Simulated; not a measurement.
# BeB: structure types compared, part 2 of 4

Which of 2 starting structures gives the lowest energy for BeB? Each is relaxed alike.

DFT PBE, scalar-relativistic, plane waves, PAW.

### 4 Relaxing cell and atoms (candidate A)

input.yaml

```yaml
crystal:
  lattice:
    - [0.0, 2.4101660343, 2.4101660343]
    - [2.4101660343, 0.0, 2.4101660343]
    - [2.4101660343, 2.4101660343, 0.0]
  atoms:
    - { symbol: Be, position: [0.0, 0.0, 0.0] }
    - { symbol: Be, position: [0.25, 0.25, 0.25] }
    - { symbol: B, position: [0.5, 0.5, 0.5] }
    - { symbol: B, position: [0.75, 0.75, 0.75] }
basis:
  ecutwfc: 420
kpoints:
  mp_grid: { grid: [16, 16, 16] }
hamiltonian:
  xc: pbe
scf:
  occupations: { method: gaussian, width: 0.1 }
output:
  forces: true
  stress: true
  eigenvalues: true
relax:
  adjacent_minimum: "off"
  f_tol: 0.01
  max_steps: 80
  cell: { stress_tol: 0.05 }
```

Command:

```sh
dft run input.yaml --threads 1 --pin off --max-ram 2560MiB --backend cpu --events-out ev --progress --plain --runs-dir out
```

Standard output:

```text
Warning: RAYON_NUM_THREADS=1 ignored (pool sized by the plan → 1); use --threads N
Engine: dft, x86_64-unknown-linux-gnu
Pseudopotentials: kind: paw
Pseudopotential: Be, paw, valence charge 2, recommended cutoff 420 eV (normal), Be.paw
Pseudopotential: B, paw, valence charge 3, recommended cutoff 420 eV (normal), B.paw
Functional definition: PBE
  parameter kappa = 0.804
  parameter beta = 0.06672455060314922
  exchange = pbe_x(kappa = kappa, mu = beta*pi^2/3)
  correlation = pbe_c(beta = beta)
Crystal: 4 atoms, lattice volume = 28.001 Å³
Basis set: ecut = 420 eV, 537 PW (Γ), exchange–correlation on 48×48×48 points (8 copies of the dense FFT grid, shifted against one another)
Bands: 9, of which v1, the nominal top of the filled ones, is band 5 counted from 1 (4 counted from 0)
Symmetry: 48 space group operations
Space group: Fd-3m (ITA 227), of the structure as read, at distance tolerance 3.0e-5 Å
k-points: 145 of 4096
Non-local potential: Be, projectors of the file, l = 0: 2, l = 1: 2, l = 2: 1
Non-local potential: B, projectors of the file, l = 0: 2, l = 1: 2, l = 2: 1
PAW form: soft (Blöchl's): semilocal exchange-correlation on the pseudo side does not see the compensation charge
PAW one-centre angular grid: Be, 110 points (default); XC on 64 Gauss nodes
PAW one-centre angular grid: B, 110 points (default); XC on 64 Gauss nodes
Initial density: superposition of atomic densities (neutral atoms: chi_scale 0, normalization atom), corrected by the library's trained network
Initial wavefunctions: pseudopotential atomic-orbital guess
Functional: x = pbe(κ = 0.804, μ = 0.2195149727645171), c = pbe(β = 0.06672455060314922)
SCF iter   1: F=—  HF=-493.514338 eV  |F-HF|=—  |Δ(HF+E_count)|=         —  Δρ=4.07e-3  dr2=6.26e-3  ethr=1.77e-3  ⟨swp⟩=5.0  Hψ=8810  notcnv=0
preconditioner: auto → none  [metal: Δε(μ)=0.026 eV  Ē_g=10.243 eV  σ=0.100 eV  W_gap=0.15  n_scr=8 (ndim 8)  ℏωp=22.2 eV  f_vac=0.000  D(μ)=1.38/eV (n_scr^D=14)  sad-step TF]
SCF iter   2: F=—  HF=-493.512610 eV  |F-HF|=—  |Δ(HF+E_count)|=   1.73e-3  Δρ=2.07e-3  dr2=1.50e-3  ethr=6.26e-5  ⟨swp⟩=1.0  Hψ=2465  notcnv=0
SCF iter   3: F=—  HF=-493.512137 eV  |F-HF|=—  |Δ(HF+E_count)|=   4.72e-4  Δρ=1.27e-4  dr2=1.87e-6  ethr=1.50e-5  ⟨swp⟩=2.6  Hψ=2024  notcnv=0
SCF iter   4: F=—  HF=-493.512188 eV  |F-HF|=—  |Δ(HF+E_count)|=   5.05e-5  Δρ=1.04e-5  dr2=4.29e-8  ethr=1.87e-8  ⟨swp⟩=1.4  Hψ=1450  notcnv=0
iter 5 did not close the SCF: its close was put off for the readings that it lacked (scf_convergence_deferred on its scf_iter line)
SCF iter   5: F=-493.512188 eV  HF=-493.512188 eV  |F-HF|=7.53e-10  |Δ(HF+E_count)|=   9.98e-9  Δρ=1.89e-6  dr2=1.07e-9  ethr=4.29e-10  ⟨swp⟩=2.0  Hψ=2016  notcnv=0
SCF iter   6: F=-493.512188 eV  HF=-493.512188 eV  |F-HF|=3.07e-12  |Δ(HF+E_count)|=  3.71e-10  Δρ=2.04e-7  dr2=7.42e-12  ethr=1.07e-11  ⟨swp⟩=1.3  Hψ=4111  notcnv=0
SCF 1 converged in 6 iterations: F = -493.512188 eV  dr2 = 7.42e-12
relax step   1: F+E_penalty+E_count = -493.51218799 eV  Δ(F+E_penalty+E_count) = +0.000e0 eV  max|allowed force component| = 3.469e-17 eV/Å  Δτ_max = 0.0000 Å  P = -1.425 GPa  Ω = 28.001 Å³  (6 SCF iters, dr2 threshold 1.00e-7 eV, accepted)
Crystal: 4 atoms, lattice volume = 27.878 Å³
Initial density: handed on by an earlier stage of this run
Initial wavefunctions: those handed on with the density
iter 1 solved again at ethr=7.62e-9 eV; its pass at ethr=3.10e-3 eV (dr2=7.62e-7 eV) is discarded
SCF iter   1: F=—  HF=-493.513082 eV  |F-HF|=—  |Δ(HF+E_count)|=         —  Δρ=1.05e-4  dr2=7.80e-7  ethr=7.62e-9  ⟨swp⟩=2.0  Hψ=10230  notcnv=0
preconditioner: auto → none  [metal: Δε(μ)=0.020 eV  Ē_g=10.278 eV  σ=0.100 eV  W_gap=0.11  n_scr=8 (ndim 8)  ℏωp=22.2 eV  f_vac=0.000  D(μ)=1.40/eV (n_scr^D=14)]
SCF iter   2: F=—  HF=-493.513129 eV  |F-HF|=—  |Δ(HF+E_count)|=   4.72e-5  Δρ=5.24e-5  dr2=1.84e-7  ethr=4.00e-9  ⟨swp⟩=2.2  Hψ=4467  notcnv=0
SCF iter   3: F=-493.513129 eV  HF=-493.513129 eV  |F-HF|=7.02e-11  |Δ(HF+E_count)|=   6.71e-7  Δρ=1.54e-6  dr2=3.10e-10  ethr=1.84e-9  ⟨swp⟩=4.5  Hψ=6039  notcnv=0
SCF 2 converged in 3 iterations: F = -493.513129 eV  dr2 = 3.10e-10
relax step   2: F+E_penalty+E_count = -493.51312867 eV  Δ(F+E_penalty+E_count) = -9.407e-4 eV  max|allowed force component| = 1.076e-16 eV/Å  Δτ_max = 0.0000 Å  P = -0.724 GPa  Ω = 27.878 Å³  energy of the carried Pulay correction = +1.172e-4 eV  (3 SCF iters, dr2 threshold 4.00e-7 eV, accepted)
Crystal: 4 atoms, lattice volume = 27.752 Å³
iter 1 solved again at ethr=8.01e-9 eV; its pass at ethr=3.10e-3 eV (dr2=8.01e-7 eV) is discarded
SCF iter   1: F=—  HF=-493.513486 eV  |F-HF|=—  |Δ(HF+E_count)|=         —  Δρ=1.09e-4  dr2=8.21e-7  ethr=8.01e-9  ⟨swp⟩=2.0  Hψ=10237  notcnv=0
preconditioner: auto → none  [metal: Δε(μ)=0.016 eV  Ē_g=10.314 eV  σ=0.100 eV  W_gap=0.09  n_scr=8 (ndim 8)  ℏωp=22.3 eV  f_vac=0.000  D(μ)=1.41/eV (n_scr^D=14)]
SCF iter   2: F=—  HF=-493.513532 eV  |F-HF|=—  |Δ(HF+E_count)|=   4.58e-5  Δρ=5.46e-5  dr2=1.96e-7  ethr=4.00e-9  ⟨swp⟩=2.3  Hψ=4470  notcnv=0
SCF iter   3: F=-493.513531 eV  HF=-493.513531 eV  |F-HF|=2.96e-10  |Δ(HF+E_count)|=   7.11e-7  Δρ=1.68e-6  dr2=5.93e-10  ethr=1.96e-9  ⟨swp⟩=4.5  Hψ=6053  notcnv=0
SCF 3 converged in 3 iterations: F = -493.513531 eV  dr2 = 5.93e-10
relax step   3: F+E_penalty+E_count = -493.51353110 eV  Δ(F+E_penalty+E_count) = -4.024e-4 eV  max|allowed force component| = 1.307e-16 eV/Å  Δτ_max = 0.0000 Å  P = +0.009 GPa  Ω = 27.752 Å³  energy of the carried Pulay correction = +2.378e-4 eV  (3 SCF iters, dr2 threshold 4.00e-7 eV, accepted)
Initial wavefunctions: pseudopotential atomic-orbital guess (no wavefunctions were taken with the density)
iter 1 solved again at ethr=1.30e-8 eV; its pass at ethr=3.10e-3 eV (dr2=1.30e-6 eV) is discarded
SCF iter   1: F=—  HF=-493.513257 eV  |F-HF|=—  |Δ(HF+E_count)|=         —  Δρ=1.70e-5  dr2=8.51e-9  ethr=1.30e-8  ⟨swp⟩=3.0  Hψ=12641  notcnv=0
SCF iter   2: F=—  HF=-493.513306 eV  |F-HF|=—  |Δ(HF+E_count)|=   4.82e-5  Δρ=8.59e-6  dr2=2.10e-9  ethr=8.51e-11  ⟨swp⟩=2.0  Hψ=2051  notcnv=0
SCF iter   3: F=—  HF=-493.513306 eV  |F-HF|=—  |Δ(HF+E_count)|=   1.28e-8  Δρ=1.26e-6  dr2=5.66e-10  ethr=2.10e-11  ⟨swp⟩=2.0  Hψ=2047  notcnv=0
SCF iter   4: F=-493.513306 eV  HF=-493.513306 eV  |F-HF|=1.67e-11  |Δ(HF+E_count)|=  1.38e-10  Δρ=3.31e-7  dr2=3.05e-11  ethr=1.00e-12  ⟨swp⟩=2.0  Hψ=4691  notcnv=0
SCF 4 converged in 4 iterations: F = -493.513306 eV  dr2 = 3.05e-11
relax step   4: F+E_penalty+E_count = -493.51330563 eV  Δ(F+E_penalty+E_count) = +2.255e-4 eV  max|allowed force component| = 1.041e-16 eV/Å  Δτ_max = 0.0000 Å  P = +0.001 GPa  Ω = 27.752 Å³  stress off target by 6.34e-4 GPa  SCF on the basis re-selected at this cell (its energy is not comparable with the rows above)  (4 SCF iters)
basis re-selected at this cell: Δ(F+E_penalty+E_count) = +2.255e-4 eV, ΔP = -0.008 GPa vs the last step (what re-selecting the basis moved, of the pressure what is left beyond the Pulay correction that the steps carried, after the strain that the cell walked since its last selection, with what the two solves' SCF thresholds leave and, on support functions, any second-order correction that the steps lacked; it is no measure of the basis error at this ecutwfc). This SCF's stress stands 6.34e-4 GPa from its target on what of the cell is left free (relax.cell.stress_tol is 5.00e-2 GPa) and its largest allowed force component is 1.04e-16 eV/Å (relax.f_tol is 1.00e-2 eV/Å): within both
SCF converged after 4 iterations
Free energy (F): -493.513306 eV
Harris-Foulkes:  -493.513306 eV  (|F-HF|=1.67e-11)
Internal energy: -493.506232 eV  (E = F + TS)
E sigma→0 (E₀):  -493.509769 eV
Entropy (-TS):   -0.007073 eV (-1.768 meV/atom)
Fermi energy:    10.983651 eV
--- Per-component energies (eV) ---
  E_band       = 43.292866
  E_kinetic    = 135.388346
  E_local      = -9.413967  (includes V_loc(G=0)·N_el)
  E_nonlocal   = 32.809868
  E_hartree    = 4.943116
  E_xc         = -103.462161
  E_vxc        = -117.559454  (∫ρ·V_xc dr)
  E_paw        = -275.942452  (= ΣΔE_a)
  E_vpaw       = -7.818130  (= ΣTr[D̂ρ^β])
  E_aug_tail   = -0.000007  (compensation charges beyond the density's cutoff)
  E_ewald      = -277.828976
  E_smearing   = -0.007073  (= −TS)
  E_closure    = -0.000000  (closes the sum)
  Σ components = -493.513306   (vs F -493.513306, Δ=0.00e0)
--- Forces (eV/Å), atoms counted from 1 ---
  atom   1  Be    -0.00000000    -0.00000000    -0.00000000
  atom   2  Be     0.00000000     0.00000000     0.00000000
  atom   3  B      0.00000000     0.00000000     0.00000000
  atom   4  B     -0.00000000    -0.00000000    -0.00000000
  max |Σ_I F_I| component: 3.70e-17 eV/Å
--- Stress (GPa, compression-positive) ---
        0.000634      -0.000000      -0.000000
       -0.000000       0.000634      -0.000000
       -0.000000      -0.000000       0.000634
  P = ⅓ Tr σ = 0.0006 GPa (0.006 kbar)
--- Band table (eV; the first three rows and the last of 145) ---
  k-point 0: bands = ["-4.3826", "9.6654", "9.6654", "9.6654", "10.1791", "10.1791", "10.1791", "14.2017", "14.2017"]
  k-point 1: bands = ["-4.3255", "8.4397", "9.2253", "9.2253", "10.6864", "10.6864", "11.1585", "14.0215", "14.0215"]
  k-point 2: bands = ["-4.1542", "6.9446", "8.7027", "8.7027", "11.3062", "11.3062", "11.8451", "13.7099", "13.7099"]
  k-point 144: bands = ["0.9777", "0.9777", "2.7760", "2.7760", "13.0326", "13.0326", "13.9266", "13.9266", "19.6610"]
--- Relaxed structure (3 steps of the walk, 3 accepted, 1 SCFs on fresh bases) ---
  F+E_penalty+E_count = -493.51330563 eV   max|allowed force component| = 1.041e-16 eV/Å   (the final SCF, on the basis selected at the relaxed cell)
  cell:  # Å, volume = 27.7524 Å³
    - [-9.490130411268036e-34, 2.403018069550101, 2.403018069550101]
    - [2.403018069550101, -1.3184275135117341e-33, 2.403018069550101]
    - [2.403018069550101, 2.403018069550101, -1.0763973419491934e-33]
  atoms:
    - { symbol: Be, position: [-7.455014603999034e-35, 1.302676662136328e-34, 6.034764089768933e-35] }
    - { symbol: Be, position: [0.25, 0.25, 0.25] }
    - { symbol: B, position: [0.5, 0.5, 0.5] }
    - { symbol: B, position: [0.75, 0.75, 0.75] }
```

Wall time 5.6 s (1 thread of Intel Xeon 6975P-C (Granite Rapids), shared host); peak memory 0.38 GiB.

The steps of the relaxation:

```csv
step,energy from step 1 (eV/cell),largest force component (eV/Å),pressure (GPa),volume (Å³)
1,0.0000,0.0000,-1.42,28.00
2,-0.0009,0.0000,-0.72,27.88
3,-0.0013,0.0000,0.01,27.75
4,-0.0011,0.0000,0.00,27.75
```

Step 1 is the start. Step 4 repeats the geometry before it on a plane-wave basis chosen anew for that cell, so its energy need not be comparable with the rows above.

Lengths and angles in the start's conventional setting:

|  | before | after | change |
| --- | --- | --- | --- |
| a (Å) | 4.820 | 4.806 | -0.3 % |
| b (Å) | 4.820 | 4.806 | -0.3 % |
| c (Å) | 4.820 | 4.806 | -0.3 % |
| volume (Å³/atom) | 7.00 | 6.94 | -0.9 % |
| shortest distance (Å) | 2.087 | 2.081 | -0.3 % |
| space group (0.01 Å) | Fd-3m | Fd-3m | same |

Forces and stress were held to the start's 48 operations: a distortion of lower symmetry was not tested.

### 5 Changed: xc pbesol, occupations.method methfessel_paxton, occupations.width 0.05, spin_polarized true, ecutwfc left out

input.yaml

```yaml
crystal:
  lattice:
    - [0.0, 2.4030180696, 2.4030180696]
    - [2.4030180696, 0.0, 2.4030180696]
    - [2.4030180696, 2.4030180696, 0.0]
  atoms:
    - { symbol: Be, position: [0.0, 0.0, 0.0] }
    - { symbol: Be, position: [0.25, 0.25, 0.25] }
    - { symbol: B, position: [0.5, 0.5, 0.5] }
    - { symbol: B, position: [0.75, 0.75, 0.75] }
kpoints:
  mp_grid: { grid: [16, 16, 16] }
hamiltonian:
  xc: pbesol
scf:
  occupations: { method: methfessel_paxton, width: 0.05 }
output:
  forces: true
  eigenvalues: true
  stress: true
magnetization:
  spin_polarized: true
```

Command:

```sh
dft run input.yaml --threads 1 --pin off --max-ram 2560MiB --backend cpu --events-out ev --progress --plain --runs-dir out
```

Standard output (excerpt; [...] marks lines left out):

```text
Warning: RAYON_NUM_THREADS=1 ignored (pool sized by the plan → 1); use --threads N
[...]
Pseudopotentials: kind: paw
Pseudopotential: Be, paw, valence charge 2, recommended cutoff 420 eV (normal), Be.paw
Pseudopotential: B, paw, valence charge 3, recommended cutoff 420 eV (normal), B.paw
Functional definition: PBEsol
[...]
Crystal: 4 atoms, lattice volume = 27.752 Å³
[...]
  atom   3  B     -0.00000000     0.00000000     0.00000000
  atom   4  B     -0.00000000    -0.00000000     0.00000000
[...]
--- Stress (GPa, compression-positive) ---
       -1.941108      -0.000000      -0.000000
       -0.000000      -1.941108       0.000000
        0.000000      -0.000000      -1.941108
  P = ⅓ Tr σ = -1.9411 GPa (-19.411 kbar)
--- Band table (eV; the first three rows and the last of 290) ---
  k-point 0 ↑: bands = ["-4.3942", "9.6333", "9.6333", "9.6333", "10.1442", "10.1442", "10.1442", "14.1622", "14.1622"]
[...]
```

Wall time 2.2 s (1 thread of Intel Xeon 6975P-C (Granite Rapids), shared host); peak memory 0.37 GiB.

| run | ending | energy change | pressure (GPa) | gap (eV) | force (eV/Å) | cycles | time |
| --- | --- | --- | --- | --- | --- | --- | --- |
| step 4 | converged | - | 0.0 | 0.00 | 0.00 | - | 5.6 s |
| variant | converged | not comparable | -1.9 | 0.00 | 0.00 | 8 | 2.2 s |

Total energies don't compare across a change of functional; the pressure goes from 0.0 to -1.9 GPa. The smearing and spin polarisation changed too.

### 6 Stability test: the unmoved cell on a coarse mesh (candidate A)

input.yaml

```yaml
crystal:
  lattice:
    - [0.0, -2.4030180696, -2.4030180696]
    - [-2.4030180696, 0.0, -2.4030180696]
    - [2.4030180696, 2.4030180696, -4.8060361391]
  atoms:
    - { symbol: Be, position: [1.0, 1.0, 0.0] }
    - { symbol: Be, position: [0.5, 0.5, 0.5] }
    - { symbol: Be, position: [0.625, 0.625, 0.125] }
    - { symbol: Be, position: [0.125, 0.125, 0.625] }
    - { symbol: B, position: [0.25, 0.25, 0.25] }
    - { symbol: B, position: [0.75, 0.75, 0.75] }
    - { symbol: B, position: [0.875, 0.875, 0.375] }
    - { symbol: B, position: [0.375, 0.375, 0.875] }
basis:
  ecutwfc: 420
kpoints:
  mp_grid: { grid: [12, 12, 12] }
hamiltonian:
  xc: pbe
scf:
  occupations: { method: gaussian, width: 0.1 }
output:
  forces: true
  stress: true
  eigenvalues: true
```

Command:

```sh
dft run input.yaml --threads 1 --pin off --max-ram 2560MiB --backend cpu --events-out ev --progress --plain --runs-dir out
```

Standard output (excerpt; [...] marks lines left out):

```text
[...]
SCF converged after 6 iterations
Free energy (F): -987.077023 eV
[...]
E sigma→0 (E₀):  -987.072100 eV
Entropy (-TS):   -0.009846 eV (-1.231 meV/atom)
Fermi energy:    10.989698 eV
[...]
--- Forces (eV/Å), atoms counted from 1 ---
  atom   1  Be    -0.00234370    -0.00234370     0.00234370
  atom   2  Be    -0.00234370    -0.00234370     0.00234370
  atom   3  Be     0.00234370     0.00234370    -0.00234370
[...]
--- Stress (GPa, compression-positive) ---
       -0.576959       0.054461      -0.054461
        0.054461      -0.576959      -0.054461
       -0.054461      -0.054461      -0.576959
  P = ⅓ Tr σ = -0.5770 GPa (-5.770 kbar)
--- Band table (eV; the first three rows and the last of 189) ---
  k-point 0: bands = ["-4.3831", "-1.3747", "0.1963", "7.6470", "7.6470", "9.5487", "9.5487", "9.6635", "9.6647", "9.6647", "10.1787", "10.1787", "10.1789", "11.9565", "14.2023", "14.2023", "14.2034", "14.9047"]
[...]
```

It took 5 s on 1 thread of Intel Xeon 6975P-C (Granite Rapids), shared host; peak memory 0.47 GiB.

The cell is 2 times the relaxed one, so that distortions of longer period can show.

(Continued in part 3 of 4.)
